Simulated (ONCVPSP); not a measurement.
**Pseudopotential generation for Co: ONCV, LDA (Perdew-Wang 92)**

Do these settings give a usable potential? It is generated, then checked for transferability, scattering, ghosts and hardness.

Method: ONCVPSP 4.0.1.1 (patched build), LDA (Perdew-Wang 92), scalar-relativistic.

## 1. Settings

Typed settings, in words:

```
element                 : cobalt (Co, Z = 27)
type                    : optimised norm-conserving Vanderbilt (ONCV)
frozen core             : [Ne]
valence charge          : 17
reference configuration : 3s2 3p6 3d7 4s1.75 (charge +0.25)
partial waves           : 3s+4s: rc 1.15 bohr, ncon 4, nbas 8, qcut 11.8 1/bohr, 2 projectors; 3p: rc 0.90 bohr, ncon 4, nbas 7, qcut 10.6 1/bohr, 2 projectors, debl 2 Ha; 3d: rc 1.50 bohr, ncon 4, nbas 9, qcut 12.6 1/bohr, 2 projectors, debl 1.1 Ha; f scattering state at 0.11 Ha: rc 1.45 bohr, ncon 3, nbas 6, qcut 7.2 1/bohr, 2 projectors, debl 1.4 Ha
local potential         : polynomial inside 0.80 bohr (lpopt 5, dvloc0 3 Ha)
core correction         : not asked for
```

An earlier all-electron run gives the scale for the radii.

All-electron outer shells of the reference configuration (LDA (PZ), scalar-relativistic, ld1.x):

```
shell  level (eV)  outermost node (bohr)  outermost maximum (bohr)
   2p     -771.50                      –                      0.17
   3s     -103.94                   0.31                      0.67
   3p      -67.59                   0.28                      0.68
   3d      -10.52                      –                      0.66
   4s       -7.43                   0.96                      2.26
   4p       -2.83                   1.05                      3.05
```

## 2. Generating the potential

Co.dat

```
# ATOM AND REFERENCE CONFIGURATION
# atsym  z   nc   nv     iexc    psfile
  Co 27.00    3    4  -001012      upf
#
#   n    l    f
    1    0    2.00
    2    0    2.00
    2    1    6.00
    3    0    2.00
    3    1    6.00
    3    2    7.00
    4    0    1.75
#
# PSEUDOPOTENTIAL AND OPTIMIZATION
# lmax
    3
#
#   l,   rc,      ep,       ncon, nbas, qcut
    0    1.15    0.00    4    8   11.80
    1    0.90    0.00    4    7   10.60
    2    1.50    0.00    4    9   12.60
    3    1.45    0.11    3    6    7.20
#
# LOCAL POTENTIAL
# lloc, lpopt,  rc(5),   dvloc0
    4    5    0.80    3.00
#
# VANDERBILT-KLEINMAN-BYLANDER PROJECTORs
# l, nproj, debl
    0    2    2.80
    1    2    2.00
    2    2    1.10
    3    2    1.40
#
# MODEL CORE CHARGE
# icmod, fcfact, rcfact
    0    0.00    0.00
#
# LOG DERIVATIVE ANALYSIS
# epsh1, epsh2, depsh
   -5.00    5.00    0.04
#
# OUTPUT GRID
# rlmax, drl
    6.00    0.01
#
# TEST CONFIGURATIONS
# ncnf
    4
# nvcnf
#   n    l    f
    4
    3    0    2.00
    3    1    6.00
    3    2    7.00
    4    0    2.00
#
    4
    3    0    2.00
    3    1    6.00
    3    2    7.00
    4    0    1.00
#
    4
    3    0    2.00
    3    1    6.00
    3    2    7.00
    4    0    0.00
#
    5
    3    0    2.00
    3    1    6.00
    3    2    7.00
    4    0    0.00
    4    1    1.00
#
```

Run with:

```bash
$ oncvpsp.x < Co.dat > Co.out
```

What the program wrote to Co.out (without the consistency checks and plot data):

```text
ONCVPSP  (Optimized Norm-Conservinng Vanderbilt PSeudopotential)
scalar-relativistic version 4.0.1.1, modified

#   n    l    f        energy (Ha)
    1    0    2.00    -2.7851603E+02
    2    0    2.00    -3.3042198E+01
    2    1    6.00    -2.8351627E+01
    3    0    2.00    -3.8199090E+00
    3    1    6.00    -2.4839045E+00
    3    2    7.00    -3.8665112E-01
    4    0    1.75    -2.7285257E-01

Reference configufation results
  iterations    27
  all-electron total energy (Ha)   -1.39071751D+03

Begin loop to  construct optimized pseudo wave functions
and semi-local pseudopoentials for all angular momenta

Calculating optimized projector #   1

 for l=   0

    Fraction of norm inside rc  0.894270
    Optimizing pswf for qcut=  11.80 a_B^-1,  ecut=  69.58 Ha
    Residual kinetic energy error=  3.54D-07 Ha

    Energy error per electron        Cutoff
         Ha          eV             Ha
         0.01000     0.27211       35.80
         0.00100     0.02721       46.44
         0.00010     0.00272       54.77
         0.00001     0.00027       61.30

Calculating optimized projector #   2

 for l=   0

    Fraction of norm inside rc  0.033083
    Optimizing pswf for qcut=  11.80 a_B^-1,  ecut=  69.58 Ha
    Residual kinetic energy error=  1.76D-07 Ha

    Energy error per electron        Cutoff
         Ha          eV             Ha
         0.01000     0.27211       23.60
         0.00100     0.02721       38.80
         0.00010     0.00272       49.81
         0.00001     0.00027       58.22

WARNING wellstate: negative energy specified for n= 4 l=  1
WARNING scattering state with energy  0.25000000
WARNING will be used for the first projector

   Wellstate for l =  1  n =  4
     eigenvalue =   0.2500
     asymptotic potential =   0.7500
     half-point radius =  2.8277

Calculating optimized projector #   1

 for l=   1

    Fraction of norm inside rc  0.652029
    Optimizing pswf for qcut=  10.61 a_B^-1,  ecut=  56.27 Ha
    Residual kinetic energy error=  2.38D-04 Ha

    Energy error per electron        Cutoff
         Ha          eV             Ha
         0.01000     0.27211       27.71
         0.00100     0.02721       34.92
         0.00010     0.00272      101.94
         0.00001     0.00027      181.94

Calculating optimized projector #   2

 for l=   1

    Fraction of norm inside rc  0.050083
    Optimizing pswf for qcut=  10.61 a_B^-1,  ecut=  56.27 Ha
    Residual kinetic energy error=  4.16D-05 Ha

    Energy error per electron        Cutoff
         Ha          eV             Ha
         0.01000     0.27211       21.94
         0.00100     0.02721       30.06
         0.00010     0.00272       38.41
         0.00001     0.00027       94.80

   Wellstate for l =  2  n =  4
     eigenvalue =   0.7133
     asymptotic potential =   1.2133
     half-point radius =  3.2621

Calculating optimized projector #   1

 for l=   2

    Fraction of norm inside rc  0.810831
    Optimizing pswf for qcut=  12.60 a_B^-1,  ecut=  79.39 Ha
    Residual kinetic energy error=  6.35D-08 Ha

    Energy error per electron        Cutoff
         Ha          eV             Ha
         0.01000     0.27211       44.30
         0.00100     0.02721       53.16
         0.00010     0.00272       60.74
         0.00001     0.00027       66.78

Calculating optimized projector #   2

 for l=   2

    Fraction of norm inside rc  0.112568
    Optimizing pswf for qcut=  12.60 a_B^-1,  ecut=  79.39 Ha
    Residual kinetic energy error=  1.91D-08 Ha

    Energy error per electron        Cutoff
         Ha          eV             Ha
         0.01000     0.27211       40.98
         0.00100     0.02721       51.14
         0.00010     0.00272       59.84
         0.00001     0.00027       66.64

   Wellstate for l =  3  n =  4
     eigenvalue =   0.1100
     asymptotic potential =   0.6100
     half-point radius = 20.0224

   Wellstate for l =  3  n =  5
     eigenvalue =   1.5100
     asymptotic potential =   2.0100
     half-point radius =  4.6781

Calculating optimized projector #   1

 for l=   3

    Fraction of norm inside rc  0.000020
    Optimizing pswf for qcut=   7.21 a_B^-1,  ecut=  25.98 Ha
    Residual kinetic energy error=  1.16D-08 Ha

    Energy error per electron        Cutoff
         Ha          eV             Ha
         0.01000     0.27211        0.31
         0.00100     0.02721        0.65
         0.00010     0.00272        1.56
         0.00001     0.00027        4.66

Calculating optimized projector #   2

 for l=   3

    Fraction of norm inside rc  0.031786
    Optimizing pswf for qcut=   7.21 a_B^-1,  ecut=  25.98 Ha
    Residual kinetic energy error=  6.03D-05 Ha

    Energy error per electron        Cutoff
         Ha          eV             Ha
         0.01000     0.27211        8.58
         0.00100     0.02721       17.22
         0.00010     0.00272       24.53
         0.00001     0.00027       36.28

Construct Vanderbilt / Kleinmman-Bylander projectors

B matrix Hermiticity error, ll=   0
   1   2    3.8037E-04

  Orthonormal projector coefficients  1.8843E+01  2.2980E+00

B matrix Hermiticity error, ll=   1
   1   2    3.5783E-04

  Orthonormal projector coefficients  6.8847E+00  1.0729E+00

B matrix Hermiticity error, ll=   2
   1   2    1.2081E-04

  Orthonormal projector coefficients -6.2385E+00 -2.2450E+00

B matrix Hermiticity error, ll=   3
   1   2    1.5042E-07

  Orthonormal projector coefficients -6.6085E+00 -3.4614E+00

Pseudoatom total energy -143.118391

Diagnostic tests using Vanderbilt-Kleinman-Bylander pseudopotentials
  1 or more projectors used as specified by nproj input data

   l    rcore       rmatch      e in        delta e   norm test  slope test

   0   1.1504842   1.1854154  -3.8199090   0.0000009   1.0001943   1.0001951
   0   1.1504842   1.1854154  -0.2728526   0.0000085   1.0000706   1.0000588

   1   0.9002507   0.9275842  -2.4839045  -0.0000384   1.0001835   1.0002447
   1   0.9002507   0.9275842   0.2500000   0.0000438   1.0004277   1.0004277

   2   1.5058780   1.5515998  -0.3866511  -0.0000028   1.0001103   1.0001199
   2   1.5058780   1.5515998   0.7133489   0.0000050   1.0002248   1.0002248

   3   1.4527869   1.4968967   0.1100000  -0.0000908   1.0000457   1.0000457
   3   1.4527869   1.4968967   1.5100000  -0.0000488   1.0000766   1.0000766

 Testing for bound ghosts
   n   l    E NL Schr. Eq   E Basis Diag.   E Cutoff

   1   0       -3.819908       -3.819894    199.04
   2   0       -0.272844       -0.026285    199.04

   2   1       -2.483943       -2.481278    273.98

   3   2       -0.386654       -0.384943    195.57

 Testing for highly-localized positive-energy ghosts
       l    <radius>/rc     E Basis Diag.   E Cutoff

Test configuration 0

   n   l     f        eae           eps        diff
   1   0  2.0000 -278.51603454
   2   0  2.0000  -33.04219789
   2   1  6.0000  -28.35162673
   3   0  2.0000   -3.81990898   -3.81990811    8.79D-07
   3   1  6.0000   -2.48390453   -2.48394288   -3.84D-05
   3   2  7.0000   -0.38665112   -0.38665387   -2.76D-06
   4   0  1.7500   -0.27285257   -0.27284407    8.50D-06

    Total energies and differences
      AE_ref= -1.39071751D+03  AE_tst= -1.39071751D+03  dif=  0.00D+00
      PS_ref= -1.43118391D+02  PS_tst= -1.43118391D+02  dif=  2.67D-12
      PSP excitation error= -2.67D-12

Test configuration 1

   n   l     f        eae           eps        diff
   1   0  2.0000 -278.43961764
   2   0  2.0000  -32.96719592
   2   1  6.0000  -28.27650171
   3   0  2.0000   -3.74375572   -3.74376848   -1.28D-05
   3   1  6.0000   -2.40765133   -2.40771267   -6.13D-05
   3   2  7.0000   -0.31094340   -0.31087309    7.03D-05
   4   0  2.0000   -0.20850416   -0.20851204   -7.88D-06

    Total energies and differences
      AE_ref= -1.39071751D+03  AE_tst= -1.39077762D+03  dif= -6.01D-02
      PS_ref= -1.43118391D+02  PS_tst= -1.43178501D+02  dif= -6.01D-02
      PSP excitation error=  5.93D-06

Test configuration 2

   n   l     f        eae           eps        diff
   1   0  2.0000 -278.76873356
   2   0  2.0000  -33.28926021
   2   1  6.0000  -28.59917884
   3   0  2.0000   -4.07085381   -4.07084277    1.10D-05
   3   1  6.0000   -2.73511712   -2.73509973    1.74D-05
   3   2  7.0000   -0.63530746   -0.63558977   -2.82D-04
   4   0  1.0000   -0.48042691   -0.48033357    9.33D-05

    Total energies and differences
      AE_ref= -1.39071751D+03  AE_tst= -1.39043626D+03  dif=  2.81D-01
      PS_ref= -1.43118391D+02  PS_tst= -1.42837146D+02  dif=  2.81D-01
      PSP excitation error=  7.48D-06

Test configuration 3

   n   l     f        eae           eps        diff
   1   0  2.0000 -279.15070235
   2   0  2.0000  -33.66025973
   2   1  6.0000  -28.97112778
   3   0  2.0000   -4.44798890   -4.44808614   -9.72D-05
   3   1  6.0000   -3.11245936   -3.11244625    1.31D-05
   3   2  7.0000   -1.00676468   -1.00762047   -8.56D-04

    Total energies and differences
      AE_ref= -1.39071751D+03  AE_tst= -1.38980865D+03  dif=  9.09D-01
      PS_ref= -1.43118391D+02  PS_tst= -1.42209672D+02  dif=  9.09D-01
      PSP excitation error=  1.46D-04

Test configuration 4

   n   l     f        eae           eps        diff
   1   0  2.0000 -278.82573581
   2   0  2.0000  -33.34323094
   2   1  6.0000  -28.65322507
   3   0  2.0000   -4.12792996   -4.12796674   -3.68D-05
   3   1  6.0000   -2.79214979   -2.79216855   -1.88D-05
   3   2  7.0000   -0.68992634   -0.69044540   -5.19D-04
   4   1  1.0000   -0.31206536   -0.31198985    7.55D-05

    Total energies and differences
      AE_ref= -1.39071751D+03  AE_tst= -1.39023592D+03  dif=  4.82D-01
      PS_ref= -1.43118391D+02  PS_tst= -1.42636850D+02  dif=  4.82D-01
      PSP excitation error=  5.23D-05
```

It took 4.1 s on 1 thread of Neoverse-V2, shared host.

The projector energies used in the p channel were -2.484, 0.250 Ha; the program set a typed value aside.

Partial waves on a coarse radial grid (AE all-electron, PS pseudo):

| r (bohr) | 3p AE | 3p PS | 3s AE | 3s PS |
| --- | --- | --- | --- | --- |
| 0.075 | -0.4541 | 0.0390 | -0.0209 | 0.1243 |
| 0.150 | -0.6160 | 0.1504 | -0.6371 | 0.2619 |
| 0.225 | -0.3419 | 0.3187 | -0.5529 | 0.4200 |
| 0.300 | 0.0963 | 0.5194 | -0.0952 | 0.5965 |
| 0.375 | 0.5154 | 0.7238 | 0.4160 | 0.7790 |
| 0.450 | 0.8381 | 0.9070 | 0.8276 | 0.9489 |
| 0.525 | 1.0477 | 1.0503 | 1.0958 | 1.0863 |
| 0.600 | 1.1582 | 1.1432 | 1.2330 | 1.1761 |
| 0.675 | 1.1910 | 1.1805 | 1.2674 | 1.2109 |
| 0.750 | 1.1694 | 1.1660 | 1.2315 | 1.1929 |
| 0.825 | 1.1122 | 1.1117 | 1.1520 | 1.1318 |
| 0.900 | 1.0340 | 1.0338 | 1.0488 | 1.0408 |
| 0.975 | 0.9454 | 0.9452 | 0.9361 | 0.9339 |
| 1.050 | 0.8534 | 0.8532 | 0.8230 | 0.8226 |
| 1.125 | 0.7628 | 0.7627 | 0.7151 | 0.7150 |
| 1.200 | 0.6766 | 0.6765 | 0.6157 | 0.6156 |
| 1.275 | 0.5965 | 0.5964 | 0.5262 | 0.5261 |
| 1.350 | 0.5232 | 0.5231 | 0.4470 | 0.4469 |
| 1.425 | 0.4570 | 0.4569 | 0.3778 | 0.3778 |
| 1.500 | 0.3978 | 0.3978 | 0.3181 | 0.3180 |
| 1.575 | 0.3454 | 0.3453 | 0.2668 | 0.2668 |
| 1.650 | 0.2991 | 0.2990 | 0.2232 | 0.2231 |
| 1.725 | 0.2584 | 0.2584 | 0.1862 | 0.1861 |
| 1.800 | 0.2229 | 0.2229 | 0.1550 | 0.1549 |
| 1.875 | 0.1920 | 0.1920 | 0.1288 | 0.1287 |
| 1.950 | 0.1652 | 0.1652 | 0.1068 | 0.1068 |

## 3. The configuration tests of the same run

Energies count from the reference configuration 3s2 3p6 3d7 4s1.75; the error is all-electron less pseudo.

| valence configuration | charge | ΔE all-electron (eV) | error AE − PS (meV) |
| --- | --- | --- | --- |
| 3s2 3p6 3d7 4s2 | 0 | -1.636 | +0.2 |
| 3s2 3p6 3d7 4s1 | +1 | 7.653 | +0.2 |
| 3s2 3p6 3d7 4s0 | +2 | 24.731 | +4.0 |
| 3s2 3p6 3d7 4s0 4p1 | +1 | 13.105 | +1.4 |

## 4. Scattering by logarithmic derivatives

Taken from the files of the generation run. The phase is arctan(r·R′/R) of the radial function R, unwrapped, with energies in Ha. A pole is an energy at which the radial function vanishes at the test radius. The pseudo phase is shifted by a multiple of π to meet the all-electron one at the reference energy. Levels narrower than the energy grid can be missing from the poles. The last column is the largest difference on the grid between −0.5 and +0.5 Ha.

```tsv
channel	radius (bohr)	reference (Ha)	poles AE	poles PS	window around the reference with phases within 0.05 rad (Ha)	largest difference near zero (rad)
s	1.16	-0.27	-2.54	-2.54	the whole range	0.000
p	0.91	-2.48	2.00	2.00	the whole range	0.000
d	1.52	-0.39	0.15	0.15	the whole range	0.000
f	1.47	0.11	none	none	the whole range	0.000
```

Phases (rad) along the scan:

```
E (Ha)    s AE    s PS    f AE    f PS
 -4.96  -0.275  -0.275   1.342   1.342
 -4.48  -0.866  -0.866   1.332   1.332
 -4.00  -1.199  -1.199   1.320   1.320
 -3.52  -1.380  -1.380   1.307   1.307
 -3.04  -1.491  -1.491   1.291   1.291
 -2.56  -1.569  -1.569   1.273   1.273
 -2.08  -1.628  -1.628   1.251   1.251
 -1.60  -1.678  -1.678   1.224   1.224
 -1.12  -1.723  -1.723   1.191   1.191
 -0.64  -1.766  -1.766   1.148   1.148
 -0.16  -1.811  -1.811   1.091   1.091
  0.32  -1.859  -1.859   1.012   1.012
  0.80  -1.914  -1.914   0.895   0.895
  1.28  -1.980  -1.981   0.711   0.711
  1.76  -2.064  -2.064   0.407   0.407
  2.24  -2.175  -2.176  -0.055  -0.055
  2.72  -2.330  -2.331  -0.553  -0.554
  3.20  -2.552  -2.553  -0.910  -0.911
  3.68  -2.862  -2.865  -1.128  -1.129
  4.16  -3.241  -3.245  -1.266  -1.267
  4.64  -3.601  -3.606  -1.359  -1.361
```

## 5. Convergence and ghost test

From the same output: the cutoffs (Ha) at which the residual kinetic energy of the hardest occupied pseudo-wave falls to 1 and 0.1 mHa per electron are 53 Ha and 102 Ha.

The program's own ghost test: no bound ghost flagged; no localised positive-energy state flagged.

Cutoff (Ha) at which the first wave of each channel reaches a given error (Ha per electron):

```
  error     s      p     d    f
1.0e-02  35.8   27.7  44.3  0.3
3.2e-03  41.5   31.2  49.0  0.4
1.0e-03  46.4   34.9  53.2  0.7
3.2e-04  50.6   51.1  57.1  1.0
1.0e-04  54.8  101.9  60.7  1.6
3.2e-05  58.1  164.3  63.8  2.7
1.0e-05  61.3  181.9  66.8  4.7
```

## 6. Summary of results

| quantity | value |
| --- | --- |
| cutoffs for 1 and 0.1 mHa per electron, occupied waves | 53 Ha and 102 Ha |
| bound ghosts | none found |
| GHOST(+) flags | none at low energy |
| largest test error (AE − PS) | +4.0 meV, for 3s2 3p6 3d7 4s0 |
| largest phase difference near zero energy, channels read | 0.000 rad |
| projector energies reset by the program | p: -2.484, 0.250 Ha |

What this shows: The worst unpolarised test, 3s2 3p6 3d7 4s0, is off by 4.0 meV on 24.7 eV; by total energies transferability rates as very good. It counts as hard, with 53 Ha needed at the looser tolerance. The program's ghost test flags no bound state. Near zero energy the phases of the channels with partial waves agree within 0.001 rad. These are tests on the free atom; a crystal test is still owed.
